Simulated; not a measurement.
**TaIn2H6: from a guess to a relaxed structure**

Aim: relax a trial structure of TaIn2H6 and see where it ends.

Computed with an electronic-structure code (DFT PBE, scalar-relativistic, plane waves, PAW, unless a step's input says otherwise).

**1. Starting point**

The structure is trigonal, space group R-3m (No. 166). Conventional cell: a = 6.444 Å, b = 6.444 Å, c = 16.239 Å, α = 90.00°, β = 90.00°, γ = 120.00°. Ta (site symmetry -3m) is surrounded by 6 H at 2.30 Å. In (site symmetry 3m) is surrounded by 12 H at 3.22 to 3.28 Å. H (site symmetry m) is surrounded by 1 Ta at 2.30 Å and 4 In at 3.22 to 3.28 Å.

Structure file:

```xyz
9
Lattice="3.2220 1.8602 5.4129 -3.2220 1.8602 5.4129 0.0000 -3.7204 5.4129" Properties=species:S:1:pos:R:3 pbc="T T T"
Ta    0.0000    0.0000    0.0000
In    0.0000    0.0000   12.1790
In    0.0000    0.0000    4.0597
H     0.0000   -1.8602    6.7661
H     1.6110    0.9301    6.7661
H    -1.6110    0.9301    6.7661
H     0.0000    1.8602    9.4725
H    -1.6110   -0.9301    9.4725
H     1.6110   -0.9301    9.4725
```

A structure generator made this guess: perovskite family, AX3 layers stacked AB|C (R-3m, No. 166). Lengths come from tabulated atomic sizes and are only a guess.

**2. The guess as it stands, on a coarse mesh**

Contents of input.yaml:

```yaml
crystal:
  lattice:
    - [3.221955, 1.86019659, 5.4128844]
    - [-3.221955, 1.86019659, 5.4128844]
    - [0.0, -3.72039317, 5.4128844]
  atoms:
    - { symbol: Ta, position: [0.0, 0.0, 0.0] }
    - { symbol: In, position: [0.75, 0.75, 0.75] }
    - { symbol: In, position: [0.25, 0.25, 0.25] }
    - { symbol: H, position: [0.25, 0.25, 0.75] }
    - { symbol: H, position: [0.75, 0.25, 0.25] }
    - { symbol: H, position: [0.25, 0.75, 0.25] }
    - { symbol: H, position: [0.75, 0.75, 0.25] }
    - { symbol: H, position: [0.25, 0.75, 0.75] }
    - { symbol: H, position: [0.75, 0.25, 0.75] }
basis:
  ecutwfc: 420
kpoints:
  mp_grid: { grid: [3, 3, 3] }
hamiltonian:
  xc: pbe
scf:
  occupations: { method: gaussian, width: 0.1 }
  lower_state_search: "off"
output:
  forces: true
  stress: true
  eigenvalues: true
```

Started as:

```
$ dft run input.yaml --threads 1 --pin off --max-ram 2560MiB --backend cpu --events-out ev --progress --plain --runs-dir out
```

Standard output, cut to the lines that bear on the results:

```text
Warning: RAYON_NUM_THREADS=1 ignored (pool sized by the plan → 1); use --threads N
[...]
Pseudopotentials: kind: paw
Pseudopotential: Ta, paw, valence charge 13, recommended cutoff 420 eV (normal), Ta.paw
Pseudopotential: In, paw, valence charge 13, recommended cutoff 420 eV (normal), In.paw
Pseudopotential: H, paw, valence charge 1, recommended cutoff 420 eV (normal), H.paw
Functional definition: PBE
[...]
Crystal: 9 atoms, lattice volume = 194.652 Å³
Basis set: ecut = 420 eV, 3811 PW (Γ), exchange–correlation on 90×90×90 points (8 copies of the dense FFT grid, shifted against one another)
Bands: 32, of which v1, the nominal top of the filled ones, is band 23 counted from 1 (22 counted from 0)
Symmetry: 12 space group operations
[...]
Entropy (-TS):   -0.037411 eV (-4.157 meV/atom)
Fermi energy:    1.886986 eV
[...]
--- Forces (eV/Å), atoms counted from 1 ---
  atom   1  Ta     0.00000000    -0.00000000    -0.00000000
  atom   2  In     0.00000000    -0.00000000    -0.03517839
  atom   3  In    -0.00000000     0.00000000     0.03517839
  atom   4  H      0.00000000    -1.54743256    -1.15094357
  atom   5  H      1.34011591     0.77371628    -1.15094357
  atom   6  H     -1.34011591     0.77371628    -1.15094357
  atom   7  H     -0.00000000     1.54743256     1.15094357
  atom   8  H     -1.34011591    -0.77371628     1.15094357
[...]
--- Stress (GPa, compression-positive) ---
      -10.744087       0.000000      -0.000000
        0.000000     -10.744087      -0.000000
        0.000000      -0.000000     -11.263485
  P = ⅓ Tr σ = -10.9172 GPa (-109.172 kbar)
--- Band table (eV; the first three rows and the last of 6) ---
[...]
```

Wall time 6 s (1 thread of Arm Neoverse N1, shared host); peak memory 0.42 GiB.

Read-out: pressure -10.9 GPa, largest force 1.93 eV/Å, gap on this mesh none (metal). A guess like this is first relaxed loosely on the coarse mesh.

**3. A loose first relaxation**

Changes to input.yaml since step 2:

```diff
@@ -28 +28,6 @@
   eigenvalues: true
+relax:
+  adjacent_minimum: "off"
+  f_tol: 0.04
+  max_steps: 70
+  cell: { stress_tol: 0.4 }
```

Started as:

```
$ dft run input.yaml --threads 1 --pin off --max-ram 2560MiB --backend cpu --events-out ev --progress --plain --runs-dir out
```

Standard output:

```text
Warning: RAYON_NUM_THREADS=1 ignored (pool sized by the plan → 1); use --threads N
Engine: dft, aarch64-unknown-linux-gnu
[... 5 set-up lines as earlier in the session ...]
  parameter kappa = 0.804
  parameter beta = 0.06672455060314922
  exchange = pbe_x(kappa = kappa, mu = beta*pi^2/3)
  correlation = pbe_c(beta = beta)
Crystal: 9 atoms, lattice volume = 194.652 Å³
Basis set: ecut = 420 eV, 3811 PW (Γ), exchange–correlation on 90×90×90 points (8 copies of the dense FFT grid, shifted against one another)
Bands: 32, of which v1, the nominal top of the filled ones, is band 23 counted from 1 (22 counted from 0)
[... 1 set-up line as earlier in the session ...]
Space group: R-3m (ITA 166), of the structure as read, at distance tolerance 5.8e-5 Å
k-points: 6 of 27
Non-local potential: Ta, projectors of the file, l = 0: 3, l = 1: 2, l = 2: 2, l = 3: 1
Non-local potential: In, projectors of the file, l = 0: 2, l = 1: 2, l = 2: 2, l = 3: 2
Non-local potential: H, projectors of the file, l = 0: 2, l = 1: 1
PAW form: soft (Blöchl's): semilocal exchange-correlation on the pseudo side does not see the compensation charge
PAW one-centre angular grid: Ta, 590 points (default); XC on 64 Gauss nodes
PAW one-centre angular grid: In, 590 points (default); XC on 64 Gauss nodes
PAW one-centre angular grid: H, 110 points (default); XC on 64 Gauss nodes
Initial density: superposition of atomic densities (neutral atoms: chi_scale 0, normalization atom), corrected by the library's trained network
Initial wavefunctions: pseudopotential atomic-orbital guess
Functional: x = pbe(κ = 0.804, μ = 0.2195149727645171), c = pbe(β = 0.06672455060314922)
SCF iter   1: F=—  HF=-21214.913674 eV  |F-HF|=—  |Δ(HF+E_count)|=         —  Δρ=9.50e-3  dr2=4.08e-1  ethr=1.77e-3  ⟨swp⟩=7.2  Hψ=822  notcnv=0
preconditioner: auto → LDOS  [insulator: Δε(μ)=0.150 eV  Ē_g=11.288 eV  σ=0.100 eV  W_gap=0.55  n_scr=26 (ndim 8)  ℏωp=16.2 eV  f_vac=0.031  D(μ)=6.73/eV (n_scr^D=58)  ε∞_Penn≈3.1  β→1.0]
SCF iter   2: F=—  HF=-21214.859043 eV  |F-HF|=—  |Δ(HF+E_count)|=   5.46e-2  Δρ=5.70e-3  dr2=6.21e-2  ethr=9.07e-4  ⟨swp⟩=2.0  Hψ=263  notcnv=0  defer=18
SCF iter   3: F=—  HF=-21214.856016 eV  |F-HF|=—  |Δ(HF+E_count)|=   3.03e-3  Δρ=2.96e-3  dr2=5.01e-2  ethr=1.38e-4  ⟨swp⟩=2.0  Hψ=224  notcnv=0  defer=18
SCF iter   4: F=—  HF=-21214.848426 eV  |F-HF|=—  |Δ(HF+E_count)|=   7.59e-3  Δρ=6.26e-4  dr2=1.53e-3  ethr=1.11e-4  ⟨swp⟩=2.0  Hψ=201  notcnv=0  defer=18
SCF iter   5: F=—  HF=-21214.848717 eV  |F-HF|=—  |Δ(HF+E_count)|=   2.91e-4  Δρ=3.37e-4  dr2=1.87e-4  ethr=3.40e-6  ⟨swp⟩=2.0  Hψ=288  notcnv=0  defer=18
SCF iter   6: F=—  HF=-21214.848692 eV  |F-HF|=—  |Δ(HF+E_count)|=   2.43e-5  Δρ=9.27e-5  dr2=1.77e-5  ethr=4.16e-7  ⟨swp⟩=2.0  Hψ=288  notcnv=0  defer=18
SCF iter   7: F=—  HF=-21214.848696 eV  |F-HF|=—  |Δ(HF+E_count)|=   3.61e-6  Δρ=1.53e-5  dr2=5.60e-7  ethr=3.92e-8  ⟨swp⟩=2.0  Hψ=307  notcnv=0  defer=15
SCF iter   8: F=-21214.848696 eV  HF=-21214.848696 eV  |F-HF|=3.16e-8  |Δ(HF+E_count)|=   2.40e-7  Δρ=5.53e-6  dr2=7.36e-8  ethr=2.22e-10  ⟨swp⟩=9.7  Hψ=955  notcnv=0
SCF 1 converged in 8 iterations: F = -21214.848696 eV  dr2 = 7.36e-8
relax step   1: F+E_penalty+E_count = -21214.84869626 eV  Δ(F+E_penalty+E_count) = +0.000e0 eV  max|allowed force component| = 1.547e0 eV/Å  Δτ_max = 0.0000 Å  P = -10.917 GPa  Ω = 194.652 Å³  (8 SCF iters, dr2 threshold 1.00e-7 eV, accepted)
Crystal: 9 atoms, lattice volume = 172.895 Å³
Basis set: ecut = 420 eV, 3401 PW (Γ), exchange–correlation on 90×90×90 points (8 copies of the dense FFT grid, shifted against one another)
Initial density: handed on by an earlier stage of this run
Initial wavefunctions: those handed on with the density
iter 1 solved again at ethr=2.12e-3 eV; its pass at ethr=3.10e-3 eV (dr2=9.54e-1 eV) is discarded
SCF iter   1: F=—  HF=-21218.197100 eV  |F-HF|=—  |Δ(HF+E_count)|=         —  Δρ=1.44e-2  dr2=9.50e-1  ethr=2.12e-3  ⟨swp⟩=1.0  Hψ=987  notcnv=0
preconditioner: auto → LDOS  [insulator: Δε(μ)=0.170 eV  Ē_g=11.626 eV  σ=0.100 eV  W_gap=0.65  n_scr=26 (ndim 8)  ℏωp=17.2 eV  f_vac=0.048  D(μ)=8.02/eV (n_scr^D=64)  ε∞_Penn≈3.2  β→1.0]
SCF iter   2: F=—  HF=-21218.023193 eV  |F-HF|=—  |Δ(HF+E_count)|=   1.74e-1  Δρ=5.43e-3  dr2=1.07e-1  ethr=2.11e-3  ⟨swp⟩=2.0  Hψ=233  notcnv=0
SCF iter   3: F=—  HF=-21218.010669 eV  |F-HF|=—  |Δ(HF+E_count)|=   1.25e-2  Δρ=2.92e-3  dr2=3.58e-2  ethr=2.38e-4  ⟨swp⟩=2.0  Hψ=281  notcnv=0  defer=6
SCF iter   4: F=—  HF=-21218.006913 eV  |F-HF|=—  |Δ(HF+E_count)|=   3.76e-3  Δρ=1.42e-3  dr2=8.04e-3  ethr=7.96e-5  ⟨swp⟩=1.8  Hψ=198  notcnv=0  defer=6
SCF iter   5: F=—  HF=-21218.005901 eV  |F-HF|=—  |Δ(HF+E_count)|=   1.01e-3  Δρ=4.28e-4  dr2=5.17e-4  ethr=1.79e-5  ⟨swp⟩=2.0  Hψ=212  notcnv=0  defer=6
SCF iter   6: F=—  HF=-21218.005925 eV  |F-HF|=—  |Δ(HF+E_count)|=   2.37e-5  Δρ=2.35e-4  dr2=1.16e-4  ethr=1.15e-6  ⟨swp⟩=2.0  Hψ=300  notcnv=0  defer=9
SCF iter   7: F=—  HF=-21218.005894 eV  |F-HF|=—  |Δ(HF+E_count)|=   3.14e-5  Δρ=4.20e-5  dr2=2.48e-6  ethr=2.57e-7  ⟨swp⟩=2.0  Hψ=293  notcnv=0  defer=9
SCF iter   8: F=-21218.005895 eV  HF=-21218.005895 eV  |F-HF|=1.74e-7  |Δ(HF+E_count)|=   1.07e-6  Δρ=1.29e-5  dr2=1.84e-7  ethr=2.00e-9  ⟨swp⟩=9.7  Hψ=929  notcnv=0
SCF 2 converged in 8 iterations: F = -21218.005895 eV  dr2 = 1.84e-7
relax step   2: F+E_penalty+E_count = -21218.00589505 eV  Δ(F+E_penalty+E_count) = -3.157e0 eV  max|allowed force component| = 8.151e-1 eV/Å  Δτ_max = 0.1960 Å  P = -7.802 GPa  Ω = 172.895 Å³  energy of the carried Pulay correction = +9.516e-3 eV  (8 SCF iters, dr2 threshold 9.00e-7 eV, accepted)
Crystal: 9 atoms, lattice volume = 148.685 Å³
Basis set: ecut = 420 eV, 2873 PW (Γ), exchange–correlation on 90×90×90 points (8 copies of the dense FFT grid, shifted against one another)
SCF iter   1: F=—  HF=-21219.307557 eV  |F-HF|=—  |Δ(HF+E_count)|=         —  Δρ=1.78e-2  dr2=1.62e0  ethr=3.10e-3  ⟨swp⟩=6.5  Hψ=804  notcnv=0  defer=1
preconditioner: auto → LDOS  [insulator: Δε(μ)=0.237 eV  Ē_g=12.169 eV  σ=0.100 eV  W_gap=0.89  n_scr=26 (ndim 8)  ℏωp=18.5 eV  f_vac=0.050  D(μ)=2.28/eV (n_scr^D=14)  ε∞_Penn≈3.3  β→1.0]
SCF iter   2: F=—  HF=-21219.100800 eV  |F-HF|=—  |Δ(HF+E_count)|=   2.07e-1  Δρ=1.08e-2  dr2=5.19e-1  ethr=3.10e-3  ⟨swp⟩=3.0  Hψ=341  notcnv=0  defer=14
SCF iter   3: F=—  HF=-21219.007430 eV  |F-HF|=—  |Δ(HF+E_count)|=   9.34e-2  Δρ=2.01e-3  dr2=6.87e-3  ethr=1.15e-3  ⟨swp⟩=3.2  Hψ=314  notcnv=0  defer=14
SCF iter   4: F=—  HF=-21219.006127 eV  |F-HF|=—  |Δ(HF+E_count)|=   1.30e-3  Δρ=6.92e-4  dr2=6.56e-4  ethr=1.53e-5  ⟨swp⟩=2.0  Hψ=318  notcnv=0  defer=14
SCF iter   5: F=—  HF=-21219.006025 eV  |F-HF|=—  |Δ(HF+E_count)|=   1.03e-4  Δρ=1.56e-4  dr2=5.19e-5  ethr=1.46e-6  ⟨swp⟩=2.0  Hψ=250  notcnv=0  defer=14
SCF iter   6: F=—  HF=-21219.006032 eV  |F-HF|=—  |Δ(HF+E_count)|=   6.96e-6  Δρ=4.53e-5  dr2=5.63e-6  ethr=1.15e-7  ⟨swp⟩=2.2  Hψ=294  notcnv=0  defer=14
SCF iter   7: F=-21219.006031 eV  HF=-21219.006032 eV  |F-HF|=4.00e-7  |Δ(HF+E_count)|=   3.99e-9  Δρ=1.70e-5  dr2=5.91e-7  ethr=2.00e-9  ⟨swp⟩=11.2  Hψ=1019  notcnv=0
SCF 3 converged in 7 iterations: F = -21219.006031 eV  dr2 = 5.91e-7
relax step   3: F+E_penalty+E_count = -21219.00603125 eV  Δ(F+E_penalty+E_count) = -1.000e0 eV  max|allowed force component| = 6.043e-1 eV/Å  Δτ_max = 0.1065 Å  P = -2.808 GPa  Ω = 148.685 Å³  energy of the carried Pulay correction = +2.153e-2 eV  (7 SCF iters, dr2 threshold 9.00e-7 eV, accepted)
[... 12 lines left out ...]
relax step   4: F+E_penalty+E_count = -21219.93826389 eV  Δ(F+E_penalty+E_count) = -9.322e-1 eV  max|allowed force component| = 5.148e-1 eV/Å  Δτ_max = 0.1210 Å  P = -4.119 GPa  Ω = 126.778 Å³  energy of the carried Pulay correction = +3.396e-2 eV  (7 SCF iters, dr2 threshold 9.00e-7 eV, accepted)
[... 11 lines left out ...]
relax step   5: F+E_penalty+E_count = -21220.65515064 eV  Δ(F+E_penalty+E_count) = -7.169e-1 eV  max|allowed force component| = 5.405e-1 eV/Å  Δτ_max = 0.1067 Å  P = -0.997 GPa  Ω = 107.427 Å³  energy of the carried Pulay correction = +4.642e-2 eV  (6 SCF iters, dr2 threshold 9.00e-7 eV, accepted)
[... 11 lines left out ...]
relax step   6: F+E_penalty+E_count = -21220.91386214 eV  Δ(F+E_penalty+E_count) = -2.587e-1 eV  max|allowed force component| = 1.964e-1 eV/Å  Δτ_max = 0.1521 Å  P = +2.335 GPa  Ω = 93.658 Å³  energy of the carried Pulay correction = +5.626e-2 eV  (6 SCF iters, dr2 threshold 9.00e-7 eV, accepted)
[... 11 lines left out ...]
relax step   7: F+E_penalty+E_count = -21220.93503000 eV  Δ(F+E_penalty+E_count) = -2.117e-2 eV  max|allowed force component| = 6.311e-2 eV/Å  Δτ_max = 0.0837 Å  P = -1.064 GPa  Ω = 98.293 Å³  energy of the carried Pulay correction = +5.285e-2 eV  (6 SCF iters, dr2 threshold 9.00e-7 eV, accepted)
[... 12 lines left out ...]
relax step   8: F+E_penalty+E_count = -21220.94193639 eV  Δ(F+E_penalty+E_count) = -6.906e-3 eV  max|allowed force component| = 1.966e-2 eV/Å  Δτ_max = 0.0181 Å  P = -0.004 GPa  Ω = 96.865 Å³  energy of the carried Pulay correction = +5.389e-2 eV  (6 SCF iters, dr2 threshold 9.00e-7 eV, accepted)
Basis set: ecut = 420 eV, 1917 PW (Γ), exchange–correlation on 72×72×72 points (8 copies of the dense FFT grid, shifted against one another)
Initial wavefunctions: pseudopotential atomic-orbital guess (no wavefunctions were taken with the density)
iter 1 solved again at ethr=1.28e-7 eV; its pass at ethr=3.10e-3 eV (dr2=5.74e-5 eV) is discarded
SCF iter   1: F=—  HF=-21220.925270 eV  |F-HF|=—  |Δ(HF+E_count)|=         —  Δρ=6.51e-4  dr2=4.18e-5  ethr=1.28e-7  ⟨swp⟩=3.0  Hψ=1313  notcnv=0
preconditioner: auto → none  [insulator: Δε(μ)=0.238 eV  Ē_g=13.771 eV  σ=0.100 eV  W_gap=0.85  n_scr=14 (ndim 8)  ℏωp=22.9 eV  f_vac=0.004  D(μ)=2.87/eV (n_scr^D=14)  ε∞_Penn≈3.8]
SCF iter   2: F=—  HF=-21220.925487 eV  |F-HF|=—  |Δ(HF+E_count)|=   2.17e-4  Δρ=3.24e-4  dr2=9.95e-6  ethr=9.29e-8  ⟨swp⟩=2.8  Hψ=301  notcnv=0
SCF iter   3: F=—  HF=-21220.925555 eV  |F-HF|=—  |Δ(HF+E_count)|=   6.78e-5  Δρ=3.80e-5  dr2=4.81e-7  ethr=2.21e-8  ⟨swp⟩=2.0  Hψ=245  notcnv=0
SCF iter   4: F=—  HF=-21220.925557 eV  |F-HF|=—  |Δ(HF+E_count)|=   2.19e-6  Δρ=4.59e-6  dr2=6.16e-9  ethr=1.07e-9  ⟨swp⟩=2.0  Hψ=305  notcnv=0
iter 5 did not close the SCF: its close was put off for the readings that it lacked (scf_convergence_deferred on its scf_iter line)
SCF iter   5: F=-21220.925557 eV  HF=-21220.925557 eV  |F-HF|=2.18e-11  |Δ(HF+E_count)|=   1.46e-8  Δρ=3.80e-7  dr2=1.26e-10  ethr=1.37e-11  ⟨swp⟩=2.0  Hψ=245  notcnv=0
SCF iter   6: F=-21220.925557 eV  HF=-21220.925557 eV  |F-HF|=2.55e-11  |Δ(HF+E_count)|=  4.73e-11  Δρ=9.34e-8  dr2=1.72e-11  ethr=1.00e-12  ⟨swp⟩=2.0  Hψ=560  notcnv=0
SCF 9 converged in 6 iterations: F = -21220.925557 eV  dr2 = 1.72e-11
relax step   9: F+E_penalty+E_count = -21220.92555708 eV  Δ(F+E_penalty+E_count) = +1.638e-2 eV  max|allowed force component| = 1.951e-2 eV/Å  Δτ_max = 0.0000 Å  P = -0.108 GPa  Ω = 96.865 Å³  stress off target by 1.51e-1 GPa  SCF on the basis re-selected at this cell (its energy is not comparable with the rows above)  (6 SCF iters)
basis re-selected at this cell: Δ(F+E_penalty+E_count) = +1.638e-2 eV, ΔP = -0.104 GPa vs the last step (what re-selecting the basis moved, of the pressure what is left beyond the Pulay correction that the steps carried, after the strain that the cell walked since its last selection, with what the two solves' SCF thresholds leave and, on support functions, any second-order correction that the steps lacked; it is no measure of the basis error at this ecutwfc). The dense FFT grid was sized anew with the basis: this SCF ran on 36×36×36 points, the steps before it on 45×45×45, so part of this shift can come from that change (see relax.cell in the input reference). This SCF's stress stands 1.51e-1 GPa from its target on what of the cell is left free (relax.cell.stress_tol is 4.00e-1 GPa) and its largest allowed force component is 1.95e-2 eV/Å (relax.f_tol is 4.00e-2 eV/Å): within both
SCF converged after 6 iterations
Free energy (F): -21220.925557 eV
Harris-Foulkes:  -21220.925557 eV  (|F-HF|=2.55e-11)
Internal energy: -21220.911222 eV  (E = F + TS)
E sigma→0 (E₀):  -21220.918390 eV
Entropy (-TS):   -0.014335 eV (-1.593 meV/atom)
Fermi energy:    8.461144 eV
--- Per-component energies (eV) ---
  E_band       = -295.134625
  E_kinetic    = 927.181261
  E_local      = -3303.332714  (includes V_loc(G=0)·N_el)
  E_nonlocal   = 756.244923
  E_hartree    = 1257.376409
  E_xc         = -702.025303
  E_vxc        = -470.885607  (∫ρ·V_xc dr)
  E_paw        = -16706.778357  (= ΣΔE_a)
  E_vpaw       = -719.088756  (= ΣTr[D̂ρ^β])
  E_aug_tail   = -0.006555  (compensation charges beyond the density's cutoff)
  E_ewald      = -3449.570887
  E_smearing   = -0.014335  (= −TS)
  E_closure    = 0.000000  (closes the sum)
  Σ components = -21220.925557   (vs F -21220.925557, Δ=0.00e0)
--- Forces (eV/Å), atoms counted from 1 ---
  atom   1  Ta    -0.00000000     0.00000000     0.00000000
  atom   2  In     0.00000000     0.00000000     0.01951221
  atom   3  In    -0.00000000    -0.00000000    -0.01951221
  atom   4  H      0.00000000     0.00307077     0.00751525
  atom   5  H     -0.00265937    -0.00153539     0.00751525
  atom   6  H      0.00265937    -0.00153539     0.00751525
  atom   7  H     -0.00000000    -0.00307077    -0.00751525
  atom   8  H      0.00265937     0.00153539    -0.00751525
  atom   9  H     -0.00265937     0.00153539    -0.00751525
  max |Σ_I F_I| component: 5.20e-18 eV/Å
--- Stress (GPa, compression-positive) ---
       -0.087051       0.000000      -0.000000
        0.000000      -0.087051      -0.000000
       -0.000000      -0.000000      -0.150619
  P = ⅓ Tr σ = -0.1082 GPa (-1.082 kbar)
--- Band table (eV; the first three rows and the last of 6) ---
  k-point 0: bands = ["-59.0010", "-25.5507", "-25.5506", "-25.5506", "-5.4988", "-5.4988", "-5.4513", "-5.4511", "-5.4511", "-5.3189", "-5.3187", "-5.3187", "-5.2334", "-5.2334", "-1.0060", "5.0824", "5.0824", "6.5823", "6.5857", "6.5857", "6.9572", "6.9572", "6.9643", "7.3538", "11.2213", "12.1613", "12.1646", "12.1646", "12.9869", "14.0306", "14.0407", "14.0407"]
  k-point 1: bands = ["-59.0010", "-25.5518", "-25.5508", "-25.5507", "-5.4310", "-5.4309", "-5.4296", "-5.4137", "-5.4134", "-5.3465", "-5.3456", "-5.3455", "-5.2979", "-5.2978", "0.0101", "3.0244", "4.4917", "4.5097", "6.4178", "6.4460", "6.5703", "8.1184", "8.1289", "8.2978", "11.2345", "12.0494", "12.0700", "13.8727", "13.8939", "13.9397", "15.6342", "16.8291"]
  k-point 2: bands = ["-59.0010", "-25.5519", "-25.5510", "-25.5509", "-5.4818", "-5.4752", "-5.3920", "-5.3917", "-5.3834", "-5.3599", "-5.3535", "-5.3534", "-5.3122", "-5.2363", "0.3471", "3.5626", "4.6791", "4.8913", "4.9102", "4.9131", "5.1513", "8.8771", "8.8871", "9.8323", "11.2682", "12.7365", "12.7512", "13.0012", "14.8648", "15.3837", "15.3883", "15.9635"]
  k-point 5: bands = ["-59.0010", "-25.5518", "-25.5517", "-25.5509", "-5.4390", "-5.4195", "-5.4130", "-5.4022", "-5.3882", "-5.3577", "-5.3550", "-5.3410", "-5.3125", "-5.3055", "1.5734", "2.5637", "2.6880", "4.2863", "4.6769", "6.1570", "6.7207", "8.0543", "8.5366", "10.8244", "10.9843", "12.9842", "13.1941", "14.1436", "14.2186", "14.7622", "15.3913", "15.5384"]
--- Relaxed structure (8 steps of the walk, 8 accepted, 1 SCFs on fresh bases) ---
  F+E_penalty+E_count = -21220.92555708 eV   max|allowed force component| = 1.951e-2 eV/Å   (the final SCF, on the basis selected at the relaxed cell)
  cell:  # Å, volume = 96.8652 Å³
    - [2.5775577467118147, 1.4881536602117982, 4.208820210015874]
    - [-2.5775577467118147, 1.4881536602117982, 4.208820210015874]
    - [4.658382341433782e-34, -2.976307316535816, 4.208820211390514]
  atoms:
    - { symbol: Ta, position: [-1.234344494008425e-18, -3.369993128320533e-19, 7.167293482363849e-19] }
    - { symbol: In, position: [0.749556107673438, 0.749556107673438, 0.7495561076734383] }
    - { symbol: In, position: [0.250443892326562, 0.250443892326562, 0.25044389232656206] }
    - { symbol: H, position: [0.2570913632274464, 0.2570913632274464, 0.7421787242920348] }
    - { symbol: H, position: [0.7421787242920348, 0.2570913632274466, 0.25709136322744663] }
    - { symbol: H, position: [0.2570913632274466, 0.7421787242920348, 0.25709136322744663] }
    - { symbol: H, position: [0.7429086367725535, 0.7429086367725535, 0.2578212757079652] }
    - { symbol: H, position: [0.2578212757079653, 0.7429086367725535, 0.7429086367725536] }
    - { symbol: H, position: [0.7429086367725535, 0.2578212757079653, 0.7429086367725536] }
```

Wall time 54 s (1 thread of Arm Neoverse N1, shared host); peak memory 0.44 GiB.

Step by step:

```csv
step,energy from step 1 (eV/cell),largest force component (eV/Å),pressure (GPa),volume (Å³)
1,0.0000,1.5474,-10.92,194.65
2,-3.1572,0.8151,-7.80,172.90
3,-4.1573,0.6043,-2.81,148.69
4,-5.0896,0.5148,-4.12,126.78
5,-5.8065,0.5405,-1.00,107.43
6,-6.0652,0.1964,2.33,93.66
7,-6.0863,0.0631,-1.06,98.29
8,-6.0932,0.0197,0.00,96.87
9,-6.0769,0.0195,-0.11,96.87
```

Step 1 is the start. Step 9 repeats the geometry before it on a plane-wave basis chosen anew for that cell, so its energy need not be comparable with the rows above.

Lengths and angles in the start's conventional setting:

|  | before | after | change |
| --- | --- | --- | --- |
| a (Å) | 6.444 | 5.155 | -20.0 % |
| b (Å) | 6.444 | 5.155 | -20.0 % |
| c (Å) | 16.239 | 12.626 | -22.2 % |
| volume (Å³/atom) | 21.63 | 10.76 | -50.2 % |
| shortest distance (Å) | 2.300 | 1.874 | -18.5 % |
| space group (0.01 Å) | R-3m | Fm-3m | changed |

The run keeps the 12 symmetry operations of the start, so it could not have lowered the symmetry.

(Continued in part 2 of 3.)
